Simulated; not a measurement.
# NiS2 (3R (MoS2) bulk type): maximally localised Wannier functions, part 2 of 4

Where do the localised orbitals of NiS2 (3R (MoS2) bulk type) sit, how far are they spread, and how do the settings change that? The runs, in order: PBE, anion s p, 6×6×6; PBE, anion s p, 4×4×4; PBE, anion s p, 8×8×8; PBE, anion p, 6×6×6; PBE, metal d and anion p, 6×6×6; PBE, metal d and anion p, disentangled, 6×6×6; PBE, metal d, 6×6×6; r2SCAN, anion s p, 6×6×6; r2SCAN, metal d, 6×6×6; r2SCAN, metal d and anion p, disentangled, 6×6×6 (level, trial orbitals, Wannier mesh).

Plane waves, PAW; no spin polarisation.

## Step 5: PBE, anion p, 6×6×6

Contents of input.yaml:

```yaml
crystal:
  lattice:
    - [1.7255317181, 0.996236202, 4.9172995063]
    - [-1.7255317181, 0.996236202, 4.9172995063]
    - [0.0, -1.9924724039, 4.9172995063]
  atoms:
    - { symbol: Ni, position: [-3.1406e-05, -3.1406e-05, -3.1406e-05] }
    - { symbol: S, position: [0.4072587151, 0.4072587151, 0.4072587151] }
    - { symbol: S, position: [0.2594393576, 0.2594393576, 0.2594393576] }
kpoints:
  mp_grid: { grid: [6, 6, 6] }
  band_path:
    path:
      - [[0.0, 0.0, 0.0], [-0.5, -0.5, -0.5], [-0.5, -0.1940306966068, -0.8059693033932]]
      - [[-0.1940306966068, 0.1940306966068, -0.5], [-1.740633807934e-17, 1.793315838137e-17, -0.5], [0.0, 0.0, 0.0], [2.52907151139e-17, 0.3470153483034, -0.3470153483034]]
      - [[-0.3470153483034, 3.586631676274e-17, -0.6529846516966], [-0.5, -3.481267615867e-17, -0.5], [0.0, 0.0, 0.0]]
    npoints: 10
hamiltonian:
  xc: pbe
scf:
  occupations: { method: fermi_dirac, width: 0.02 }
  n_extra_bands: 6
output:
  forces: false
  stress: false
  eigenvalues: true
  wannier:
    kmesh: [6, 6, 6]
    projections: [{ species: S, l: p, shell: 3 }]
    minimise: true
    write_hr: true
    conv_tol: 1.0e-08
    max_iter: 3000
```

Launch:

```sh
> dft run input.yaml --threads 4 --pin off --max-ram 3686MiB --backend cpu --events-out ev --progress --plain --runs-dir out
```

The log of the run:

```text
Warning: RAYON_NUM_THREADS=4 ignored (pool sized by the plan → 4); use --threads N
basis.fft_grid_basis auto: the FFT boxes are laid along the combinations [[1, 0, -1], [0, 1, -1], [0, 0, 1]] of the cell's own vectors, 3.451, 3.451 and 5.306 Å long. The dense box has 24×24×36 points. Along the cell's own vectors, as sized, it would have 36×36×36, 2.25 times as many. Of the 6 symmetry operations that the crystal satisfies within crystal.symmetry.tolerance (time reversal apart; of a slab, those that keep its plane) the dense box along the cell's own vectors carries 6, and the one as laid loses 4 of those. basis.fft_grid_basis: typed keeps the cell's own vectors: state it where this run's energies or levels are differenced outside the engine with another run's, or held beside a run that keeps those vectors.
scf.n_extra_bands = 6 over 15 filled bands (N_el = 30.0): the run solves 21 bands
Engine: dft, aarch64-unknown-linux-gnu
Pseudopotentials: kind: paw
Pseudopotential: Ni, paw, valence charge 18, recommended cutoff 420 eV (normal), Ni.paw
Pseudopotential: S, paw, valence charge 6, recommended cutoff 420 eV (normal), S.paw
Functional definition: PBE
  parameter kappa = 0.804
  parameter beta = 0.06672455060314922
  exchange = pbe_x(kappa = kappa, mu = beta*pi^2/3)
  correlation = pbe_c(beta = beta)
Crystal: 3 atoms, lattice volume = 50.718 Å³
Basis set: ecut = 420 eV, 989 PW (Γ), FFT grids on a1−a3, a2−a3, a3
Bands: 21, of which v1, the nominal top of the filled ones, is band 15 counted from 1 (14 counted from 0)
Symmetry: 6 space group operations
Space group: R3m (ITA 160), of the structure as read, at distance tolerance 3.7e-5 Å
k-points: 32 of 216 (time reversal used)
Non-local potential: Ni, projectors of the file, l = 0: 3, l = 1: 2, l = 2: 3, l = 3: 1
Non-local potential: S, projectors of the file, l = 0: 2, l = 1: 2, l = 2: 2
PAW form: soft (Blöchl's): semilocal exchange-correlation on the pseudo side does not see the compensation charge
PAW one-centre angular grid: Ni, 590 points (default); XC on 64 Gauss nodes
PAW one-centre angular grid: S, 110 points (default); XC on 64 Gauss nodes
Initial density: superposition of atomic densities (neutral atoms: chi_scale 0, normalization atom), corrected by the library's trained network
Initial wavefunctions: pseudopotential atomic-orbital guess
Functional: x = pbe(κ = 0.804, μ = 0.2195149727645171), c = pbe(β = 0.06672455060314922)
SCF iter   1: F=—  HF=-7644.061564 eV  |F-HF|=—  |Δ(HF+E_count)|=         —  Δρ=2.14e-2  dr2=2.07e-1  ethr=1.77e-3  ⟨swp⟩=6.2  Hψ=3585  notcnv=0  defer=1
preconditioner: auto → LDOS  [metal: Δε(μ)=0.023 eV  Ē_g=10.381 eV  σ=0.020 eV  W_gap=0.29  n_scr=14 (ndim 8)  ℏωp=24.5 eV  f_vac=0.024  D(μ)=2.19/eV (n_scr^D=22)  β→1.0]
SCF iter   2: F=—  HF=-7644.043916 eV  |F-HF|=—  |Δ(HF+E_count)|=   1.76e-2  Δρ=4.92e-3  dr2=2.24e-2  ethr=6.89e-4  ⟨swp⟩=2.0  Hψ=1081  notcnv=0  defer=34
SCF iter   3: F=—  HF=-7644.047746 eV  |F-HF|=—  |Δ(HF+E_count)|=   3.83e-3  Δρ=9.78e-3  dr2=3.41e-2  ethr=7.48e-5  ⟨swp⟩=3.1  Hψ=1282  notcnv=0  defer=34
SCF iter   4: F=—  HF=-7644.041489 eV  |F-HF|=—  |Δ(HF+E_count)|=   6.26e-3  Δρ=1.22e-3  dr2=3.92e-4  ethr=7.48e-5  ⟨swp⟩=2.1  Hψ=1065  notcnv=0  defer=34
SCF iter   5: F=—  HF=-7644.041705 eV  |F-HF|=—  |Δ(HF+E_count)|=   2.16e-4  Δρ=3.66e-4  dr2=5.57e-5  ethr=1.31e-6  ⟨swp⟩=2.1  Hψ=901  notcnv=0  defer=34
SCF iter   6: F=—  HF=-7644.041736 eV  |F-HF|=—  |Δ(HF+E_count)|=   3.08e-5  Δρ=6.86e-5  dr2=1.51e-6  ethr=1.86e-7  ⟨swp⟩=2.0  Hψ=901  notcnv=0  defer=34
SCF iter   7: F=—  HF=-7644.041739 eV  |F-HF|=—  |Δ(HF+E_count)|=   2.47e-6  Δρ=2.31e-5  dr2=3.04e-7  ethr=5.03e-9  ⟨swp⟩=2.2  Hψ=1000  notcnv=0  defer=34
SCF iter   8: F=-7644.041739 eV  HF=-7644.041739 eV  |F-HF|=1.44e-9  |Δ(HF+E_count)|=   1.73e-7  Δρ=4.00e-6  dr2=7.28e-9  ethr=3.33e-10  ⟨swp⟩=6.1  Hψ=2017  notcnv=0
SCF 1 converged in 8 iterations: F = -7644.041739 eV  dr2 = 7.28e-9
NSCF: frozen V_eff on 73 k-points
NSCF: frozen V_eff on 34 k-points
the Wannier pass solved 34 of the 216 points of its mesh, and has the states at the others by symmetry: states obtained by the crystal's operations at points that were solved too leave a residual of 2.11e-13 eV (read by the count's bands and the next), within 5.56e-6 eV
NSCF: frozen V_eff on 34 k-points
the Wannier pass solved 34 of the 216 points of its mesh, and has the states at the others by symmetry: states obtained by the crystal's operations at points that were solved too leave a residual of 4.14e-13 eV (read by the count's bands and the next), within 5.56e-6 eV
SCF converged after 8 iterations
Free energy (F): -7644.041739 eV
Harris-Foulkes:  -7644.041739 eV  (|F-HF|=1.44e-9)
Internal energy: -7644.038641 eV  (E = F + TS)
E sigma→0 (E₀):  -7644.040190 eV
Entropy (-TS):   -0.003098 eV (-1.033 meV/atom)
Fermi energy:    9.516418 eV
--- Per-component energies (eV) ---
  E_band       = -432.527195
  E_kinetic    = 497.007526
  E_local      = -5730.735470  (includes V_loc(G=0)·N_el)
  E_nonlocal   = 696.491165
  E_hartree    = 2463.931695
  E_xc         = -278.585446
  E_vxc        = -283.765800  (∫ρ·V_xc dr)
  E_paw        = -2832.642104  (= ΣΔE_a)
  E_vpaw       = -539.393058  (= ΣTr[D̂ρ^β])
  E_aug_tail   = 0.000472  (compensation charges beyond the density's cutoff)
  E_ewald      = -2459.506479
  E_smearing   = -0.003098  (= −TS)
  E_closure    = -0.000000  (closes the sum)
  Σ components = -7644.041739   (vs F -7644.041739, Δ=0.00e0)
--- Band table (eV; the first three rows and the last of 32) ---
  k-point 0: bands = ["-94.3543", "-55.1144", "-54.5972", "-54.5972", "-7.6315", "-2.9805", "1.8203", "4.2950", "4.2950", "5.9711", "5.9711", "7.6057", "9.6111", "9.6111", "9.7131", "9.7131", "11.5402", "12.3131", "16.1473", "16.1473", "17.0763"]
  k-point 1: bands = ["-94.3543", "-55.1143", "-54.5982", "-54.5975", "-7.4030", "-2.8802", "2.0688", "3.7555", "4.4123", "5.7459", "5.8022", "7.4710", "8.5693", "8.8375", "9.1628", "9.7476", "11.8913", "13.5215", "15.7720", "17.0728", "17.1704"]
  k-point 2: bands = ["-94.3542", "-55.1141", "-54.6002", "-54.5980", "-6.8833", "-2.6556", "2.1488", "3.1146", "4.6915", "5.2973", "5.3545", "7.0273", "7.8076", "7.9328", "8.2900", "9.8869", "11.7567", "13.8234", "14.8473", "16.6175", "18.4526"]
  k-point 31: bands = ["-94.3543", "-55.1144", "-54.5972", "-54.5972", "-7.3833", "-3.9653", "3.9692", "4.2386", "4.2386", "6.0281", "6.0281", "7.8970", "8.6027", "9.5314", "9.5314", "9.9344", "9.9344", "12.0125", "15.8954", "15.8954", "16.5587"]
Wannier search: line search 1 of at most 3000: gauge-dependent spread (as the search counts it) 0.2352485 Å², largest recent change 9.7e-2 Å² and fall left 3.2e-5 Å² against conv_tol 1.0e-8 Å², 0 stops escaped
WARN: <dir> 134 periodic images of 130 elements of H(R) lie 4.88e-4 to 1.95e-3 Å beyond their element's nearest image, near the 9.77e-4 Å window within which an element is shared among its images; whether they share it moves the interpolated H(k) by 2.2e-2 eV (Frobenius norm, root mean square over the Brillouin zone); at the model's own mesh points H(k) does not change
```

It took 4.3 s on 4 threads of Arm Neoverse V1, shared host; peak memory 0.39 GiB.

wannier.win, as written (k points left out):

```
! dft wannier90 interface
! projections by site (counted from 0) and shell: 1 3P, 2 3P
! states of the run's bands (counted from 1): combinations of 7-17
! their least projectability: 0.5167
num_bands = 6
num_wann  = 6
num_iter  = 2000
conv_tol = 1e-8
conv_window = 5
guiding_centres = true
write_hr = true

begin unit_cell_cart
Ang
  1.725531718122858  0.9962362019701364  4.917299506296623
  -1.725531718122858  0.9962362019701364  4.917299506296623
  0.0  -1.9924724038902726  4.917299506306753
end unit_cell_cart

begin atoms_frac
Ni  -3.1406e-5  -3.1406e-5  -3.1406e-5
S  0.4072587151  0.4072587151  0.4072587151
S  0.2594393576  0.2594393576  0.2594393576
end atoms_frac

mp_grid = 6 6 6
```

wannier.win names the bands that the functions span: combinations of 7-17 (counted from 1; 15 are filled by count, though the bands overlap). Combinations are drawn from entangled bands, so such a model needn't follow any one band.

The head of wannier.spreads.toml:

```toml
omega_i_ang2 = 13.916357592028476
omega_d_ang2 = 0.01848460559542527
omega_od_ang2 = 0.21668885504387053
omega_total_ang2 = 14.151531052667771
least_projectability = 0.5167359577588067
b_vectors_match_mmn = true
n_iter = 27
converged = true
rejected_fitted_steps = 0
```

The functions (centres in Å, on-site energies from the highest level of the last filled band):

| n | x | y | z | spread (Å²) | on-site (eV) | nearest atoms | distance (Å) |
| --- | --- | --- | --- | --- | --- | --- | --- |
| 1 | 0.000 | 0.000 | 6.039 | 2.623 | -2.665 | S2 | 0.03 |
| 2 | -0.020 | 0.041 | 5.853 | 2.246 | -4.547 | S2 | 0.16 |
| 3 | 0.019 | -0.042 | 5.853 | 2.246 | -4.546 | S2 | 0.16 |
| 4 | 0.000 | 0.000 | 3.808 | 2.587 | -2.713 | S3 | 0.02 |
| 5 | -0.001 | 0.042 | 3.980 | 2.225 | -4.550 | S3 | 0.16 |
| 6 | 0.001 | -0.043 | 3.980 | 2.225 | -4.547 | S3 | 0.16 |

The largest hoppings ⟨m, 0|H|n, R⟩, one of each Hermitian pair (signs follow the phases of the functions):

| m | n | R | distance (Å) | t (eV) |
| --- | --- | --- | --- | --- |
| 1 | 4 | 0 0 0 | 2.23 | 3.516 |
| 2 | 5 | 0 0 0 | 1.87 | -1.639 |
| 3 | 6 | 0 0 0 | 1.87 | -1.637 |
| 5 | 5 | 1 -1 0 | 3.45 | 0.733 |
| 2 | 2 | 1 -1 0 | 3.45 | 0.699 |
| 3 | 3 | 1 0 -1 | 3.45 | 0.662 |
| 6 | 6 | 1 0 -1 | 3.45 | 0.540 |
| 6 | 6 | 0 1 -1 | 3.45 | 0.525 |
| 1 | 4 | 1 0 0 | 3.34 | 0.494 |
| 1 | 4 | 0 1 0 | 3.34 | 0.481 |
| 1 | 4 | 0 0 1 | 3.35 | 0.469 |
| 2 | 3 | 0 1 -1 | 3.36 | -0.414 |
| 5 | 6 | 0 1 -1 | 3.38 | -0.384 |
| 3 | 2 | 0 1 -1 | 3.54 | -0.375 |

Interpolated bands at the corners of the path, eV from the highest level of the last filled band:

| point | e1 | e2 | e3 | e4 | e5 | e6 |
| --- | --- | --- | --- | --- | --- | --- |
| Γ | -8.01 | -3.92 | -3.92 | -0.51 | -0.51 | 1.71 |
| T | -5.75 | -4.59 | -4.59 | -1.23 | -0.06 | -0.06 |
| H_2 | -7.32 | -6.60 | -5.81 | -4.62 | -3.98 | 1.30 |
| H_0 | -7.31 | -6.62 | -5.81 | -4.64 | -3.96 | 1.31 |
| L | -8.11 | -6.62 | -4.95 | -4.64 | -1.97 | 1.19 |
| Γ | -8.01 | -3.92 | -3.92 | -0.51 | -0.51 | 1.71 |
| S_0 | -7.23 | -6.74 | -5.96 | -4.49 | -4.02 | 1.48 |
| S_2 | -7.23 | -6.74 | -5.96 | -4.49 | -4.02 | 1.48 |
| F | -7.93 | -6.12 | -5.17 | -4.80 | -0.68 | 0.59 |
| Γ | -8.01 | -3.92 | -3.92 | -0.51 | -0.51 | 1.71 |

Along the path each interpolated band stays within 0.20, 0.83, 0.80, 0.73, 1.37, 0.59 eV of the nearest computed level, from the lowest band up.

Misses of an eV or more mean that the model does not follow those bands.

## Step 6: PBE, metal d and anion p, 6×6×6

Changes to input.yaml since step 5:

```diff
@@ -28,3 +28,3 @@
     kmesh: [6, 6, 6]
-    projections: [{ species: S, l: p, shell: 3 }]
+    projections: [{ species: Ni, l: d, shell: 3 }, { species: S, l: p, shell: 3 }]
     minimise: true
```

Launch:

```sh
> dft run input.yaml --threads 4 --pin off --max-ram 3686MiB --backend cpu --events-out ev --progress --plain --runs-dir out
```

The log of the run:

```text
Warning: RAYON_NUM_THREADS=4 ignored (pool sized by the plan → 4); use --threads N
basis.fft_grid_basis auto: the FFT boxes are laid along the combinations [[1, 0, -1], [0, 1, -1], [0, 0, 1]] of the cell's own vectors, 3.451, 3.451 and 5.306 Å long. The dense box has 24×24×36 points. Along the cell's own vectors, as sized, it would have 36×36×36, 2.25 times as many. Of the 6 symmetry operations that the crystal satisfies within crystal.symmetry.tolerance (time reversal apart; of a slab, those that keep its plane) the dense box along the cell's own vectors carries 6, and the one as laid loses 4 of those. basis.fft_grid_basis: typed keeps the cell's own vectors: state it where this run's energies or levels are differenced outside the engine with another run's, or held beside a run that keeps those vectors.
scf.n_extra_bands = 6 over 15 filled bands (N_el = 30.0): the run solves 21 bands
[... 9 set-up lines as earlier in the session ...]
Crystal: 3 atoms, lattice volume = 50.718 Å³
Basis set: ecut = 420 eV, 989 PW (Γ), FFT grids on a1−a3, a2−a3, a3
Bands: 21, of which v1, the nominal top of the filled ones, is band 15 counted from 1 (14 counted from 0)
[... 2 set-up lines as earlier in the session ...]
k-points: 32 of 216 (time reversal used)
[... 8 set-up lines as earlier in the session ...]
SCF iter   1: F=—  HF=-7644.061564 eV  |F-HF|=—  |Δ(HF+E_count)|=         —  Δρ=2.14e-2  dr2=2.07e-1  ethr=1.77e-3  ⟨swp⟩=6.2  Hψ=3585  notcnv=0  defer=1
preconditioner: auto → LDOS  [metal: Δε(μ)=0.023 eV  Ē_g=10.381 eV  σ=0.020 eV  W_gap=0.29  n_scr=14 (ndim 8)  ℏωp=24.5 eV  f_vac=0.024  D(μ)=2.19/eV (n_scr^D=22)  β→1.0]
SCF iter   2: F=—  HF=-7644.043916 eV  |F-HF|=—  |Δ(HF+E_count)|=   1.76e-2  Δρ=4.92e-3  dr2=2.24e-2  ethr=6.89e-4  ⟨swp⟩=2.0  Hψ=1081  notcnv=0  defer=34
SCF iter   3: F=—  HF=-7644.047746 eV  |F-HF|=—  |Δ(HF+E_count)|=   3.83e-3  Δρ=9.78e-3  dr2=3.41e-2  ethr=7.48e-5  ⟨swp⟩=3.1  Hψ=1282  notcnv=0  defer=34
SCF iter   4: F=—  HF=-7644.041489 eV  |F-HF|=—  |Δ(HF+E_count)|=   6.26e-3  Δρ=1.22e-3  dr2=3.92e-4  ethr=7.48e-5  ⟨swp⟩=2.1  Hψ=1065  notcnv=0  defer=34
SCF iter   5: F=—  HF=-7644.041705 eV  |F-HF|=—  |Δ(HF+E_count)|=   2.16e-4  Δρ=3.66e-4  dr2=5.57e-5  ethr=1.31e-6  ⟨swp⟩=2.1  Hψ=901  notcnv=0  defer=34
SCF iter   6: F=—  HF=-7644.041736 eV  |F-HF|=—  |Δ(HF+E_count)|=   3.08e-5  Δρ=6.86e-5  dr2=1.51e-6  ethr=1.86e-7  ⟨swp⟩=2.0  Hψ=901  notcnv=0  defer=34
SCF iter   7: F=—  HF=-7644.041739 eV  |F-HF|=—  |Δ(HF+E_count)|=   2.47e-6  Δρ=2.31e-5  dr2=3.04e-7  ethr=5.03e-9  ⟨swp⟩=2.2  Hψ=1000  notcnv=0  defer=34
SCF iter   8: F=-7644.041739 eV  HF=-7644.041739 eV  |F-HF|=1.44e-9  |Δ(HF+E_count)|=   1.73e-7  Δρ=4.00e-6  dr2=7.28e-9  ethr=3.33e-10  ⟨swp⟩=6.1  Hψ=2017  notcnv=0
SCF 1 converged in 8 iterations: F = -7644.041739 eV  dr2 = 7.28e-9
NSCF: frozen V_eff on 73 k-points
NSCF: frozen V_eff on 34 k-points
the Wannier pass solved 34 of the 216 points of its mesh, and has the states at the others by symmetry: states obtained by the crystal's operations at points that were solved too leave a residual of 2.11e-13 eV (read by the count's bands and the next), within 5.56e-6 eV
NSCF: frozen V_eff on 34 k-points
the Wannier pass solved 34 of the 216 points of its mesh, and has the states at the others by symmetry: states obtained by the crystal's operations at points that were solved too leave a residual of 3.05e-13 eV (read by the count's bands and the next), within 5.56e-6 eV
SCF converged after 8 iterations
Free energy (F): -7644.041739 eV
Harris-Foulkes:  -7644.041739 eV  (|F-HF|=1.44e-9)
Internal energy: -7644.038641 eV  (E = F + TS)
E sigma→0 (E₀):  -7644.040190 eV
Entropy (-TS):   -0.003098 eV (-1.033 meV/atom)
Fermi energy:    9.516418 eV
--- Per-component energies (eV) ---
  E_band       = -432.527195
  E_kinetic    = 497.007526
  E_local      = -5730.735470  (includes V_loc(G=0)·N_el)
  E_nonlocal   = 696.491165
  E_hartree    = 2463.931695
  E_xc         = -278.585446
  E_vxc        = -283.765800  (∫ρ·V_xc dr)
  E_paw        = -2832.642104  (= ΣΔE_a)
  E_vpaw       = -539.393058  (= ΣTr[D̂ρ^β])
  E_aug_tail   = 0.000472  (compensation charges beyond the density's cutoff)
  E_ewald      = -2459.506479
  E_smearing   = -0.003098  (= −TS)
  E_closure    = -0.000000  (closes the sum)
  Σ components = -7644.041739   (vs F -7644.041739, Δ=0.00e0)
--- Band table (eV; the first three rows and the last of 32) ---
  k-point 0: bands = ["-94.3543", "-55.1144", "-54.5972", "-54.5972", "-7.6315", "-2.9805", "1.8203", "4.2950", "4.2950", "5.9711", "5.9711", "7.6057", "9.6111", "9.6111", "9.7131", "9.7131", "11.5402", "12.3131", "16.1473", "16.1473", "17.0763"]
  k-point 1: bands = ["-94.3543", "-55.1143", "-54.5982", "-54.5975", "-7.4030", "-2.8802", "2.0688", "3.7555", "4.4123", "5.7459", "5.8022", "7.4710", "8.5693", "8.8375", "9.1628", "9.7476", "11.8913", "13.5215", "15.7720", "17.0728", "17.1704"]
  k-point 2: bands = ["-94.3542", "-55.1141", "-54.6002", "-54.5980", "-6.8833", "-2.6556", "2.1488", "3.1146", "4.6915", "5.2973", "5.3545", "7.0273", "7.8076", "7.9328", "8.2900", "9.8869", "11.7567", "13.8234", "14.8473", "16.6175", "18.4526"]
  k-point 31: bands = ["-94.3543", "-55.1144", "-54.5972", "-54.5972", "-7.3833", "-3.9653", "3.9692", "4.2386", "4.2386", "6.0281", "6.0281", "7.8970", "8.6027", "9.5314", "9.5314", "9.9344", "9.9344", "12.0125", "15.8954", "15.8954", "16.5587"]
Wannier search: line search 1 of at most 3000: gauge-dependent spread (as the search counts it) 0.6002555 Å², largest recent change 2.1e-1 Å² and fall left 1.2e-4 Å² against conv_tol 1.0e-8 Å², 0 stops escaped
WARN: <dir> 256 periodic images of 244 elements of H(R) lie 4.88e-4 to 1.95e-3 Å beyond their element's nearest image, near the 9.77e-4 Å window within which an element is shared among its images; whether they share it moves the interpolated H(k) by 6.2e-3 eV (Frobenius norm, root mean square over the Brillouin zone); at the model's own mesh points H(k) does not change
```

Run time: 5.1 s. Hardware: 4 threads of Arm Neoverse V1, shared host; peak memory 0.42 GiB.

wannier.win, as written (k points left out):

```
! dft wannier90 interface
! projections by site (counted from 0) and shell: 0 3D, 1 3P, 2 3P
! states of the run's bands (counted from 1): 7-17
! their least projectability: 0.5752
num_bands = 11
num_wann  = 11
num_iter  = 2000
conv_tol = 1e-8
conv_window = 5
guiding_centres = true
write_hr = true

begin unit_cell_cart
Ang
  1.725531718122858  0.9962362019701364  4.917299506296623
  -1.725531718122858  0.9962362019701364  4.917299506296623
  0.0  -1.9924724038902726  4.917299506306753
end unit_cell_cart

begin atoms_frac
Ni  -3.1406e-5  -3.1406e-5  -3.1406e-5
S  0.4072587151  0.4072587151  0.4072587151
S  0.2594393576  0.2594393576  0.2594393576
end atoms_frac

mp_grid = 6 6 6
```

wannier.win names the bands that the functions span: 7-17 (counted from 1; 15 are filled by count, though the bands overlap).

The head of wannier.spreads.toml:

```toml
omega_i_ang2 = 13.010363442282056
omega_d_ang2 = 0.022301996507017845
omega_od_ang2 = 0.5773674771405314
omega_total_ang2 = 13.610032915929605
least_projectability = 0.5751813358955266
b_vectors_match_mmn = true
n_iter = 37
converged = true
rejected_fitted_steps = 2
```

The functions (centres in Å, on-site energies from the highest level of the last filled band):

| n | x | y | z | spread (Å²) | on-site (eV) | nearest atoms | distance (Å) |
| --- | --- | --- | --- | --- | --- | --- | --- |
| 1 | 0.000 | 0.000 | -0.001 | 0.561 | -2.940 | Ni1 | 0.00 |
| 2 | 0.014 | -0.017 | 0.002 | 0.589 | -2.409 | Ni1 | 0.02 |
| 3 | -0.013 | 0.017 | 0.002 | 0.589 | -2.410 | Ni1 | 0.02 |
| 4 | -0.015 | -0.051 | -0.001 | 0.664 | -2.552 | Ni1 | 0.05 |
| 5 | 0.016 | 0.051 | -0.001 | 0.664 | -2.552 | Ni1 | 0.05 |
| 6 | -0.001 | 0.001 | 6.127 | 2.010 | -2.617 | S2 | 0.12 |
| 7 | 0.017 | 0.049 | 5.912 | 1.635 | -4.215 | S2 | 0.11 |
| 8 | -0.015 | -0.051 | 5.912 | 1.636 | -4.214 | S2 | 0.11 |
| 9 | 0.000 | 0.000 | 3.726 | 1.993 | -2.648 | S3 | 0.10 |
| 10 | 0.016 | 0.054 | 3.926 | 1.634 | -4.226 | S3 | 0.11 |
| 11 | -0.015 | -0.055 | 3.926 | 1.635 | -4.225 | S3 | 0.11 |

The largest hoppings ⟨m, 0|H|n, R⟩, one of each Hermitian pair (signs follow the phases of the functions):

| m | n | R | distance (Å) | t (eV) |
| --- | --- | --- | --- | --- |
| 6 | 9 | 0 0 0 | 2.40 | 3.143 |
| 7 | 10 | 0 0 0 | 1.99 | -1.480 |
| 8 | 11 | 0 0 0 | 1.99 | -1.480 |
| 11 | 3 | 0 0 1 | 2.16 | -0.987 |
| 8 | 3 | 0 0 1 | 2.17 | 0.973 |
| 10 | 3 | 1 0 0 | 2.19 | -0.790 |
| 7 | 3 | 1 0 0 | 2.19 | 0.790 |
| 10 | 2 | 0 1 0 | 2.20 | -0.777 |
| 7 | 2 | 0 1 0 | 2.20 | 0.773 |
| 8 | 2 | 0 1 0 | 2.22 | -0.692 |
| 10 | 10 | 1 -1 0 | 3.45 | 0.675 |
| 7 | 7 | 1 -1 0 | 3.45 | 0.673 |
| 11 | 2 | 0 1 0 | 2.22 | 0.662 |
| 10 | 5 | 0 0 1 | 2.23 | -0.651 |

Interpolated bands at the corners of the path, eV from the highest level of the last filled band (the lowest 3 left out):

| point | e4 | e5 | e6 | e7 | e8 | e9 | e10 | e11 |
| --- | --- | --- | --- | --- | --- | --- | --- | --- |
| Γ | -3.86 | -3.86 | -2.22 | -0.22 | -0.22 | -0.12 | -0.12 | 1.71 |
| T | -3.80 | -3.80 | -1.93 | -1.23 | -0.30 | -0.30 | 0.10 | 0.10 |
| H_2 | -5.47 | -4.10 | -3.00 | -2.88 | -2.59 | -1.68 | -0.27 | 1.50 |
| H_0 | -5.47 | -4.09 | -3.00 | -2.88 | -2.59 | -1.69 | -0.27 | 1.50 |
| L | -4.78 | -4.65 | -2.87 | -2.40 | -2.11 | -1.95 | 0.11 | 1.59 |
| Γ | -3.86 | -3.86 | -2.22 | -0.22 | -0.22 | -0.12 | -0.12 | 1.71 |
| S_0 | -5.36 | -4.03 | -2.98 | -2.93 | -2.66 | -1.69 | -0.30 | 1.58 |
| S_2 | -5.36 | -4.03 | -2.98 | -2.93 | -2.66 | -1.69 | -0.30 | 1.58 |
| F | -4.91 | -4.46 | -2.88 | -2.44 | -2.34 | -2.05 | 0.69 | 0.94 |
| Γ | -3.86 | -3.86 | -2.22 | -0.22 | -0.22 | -0.12 | -0.12 | 1.71 |

Along the path each interpolated band stays within 0.01, 0.01, 0.01, 0.00, 0.00, 0.01, 0.02, 0.03, 0.01, 0.01, 0.01 eV of the nearest computed level, from the lowest band up.

(Continued in part 3 of 4.)
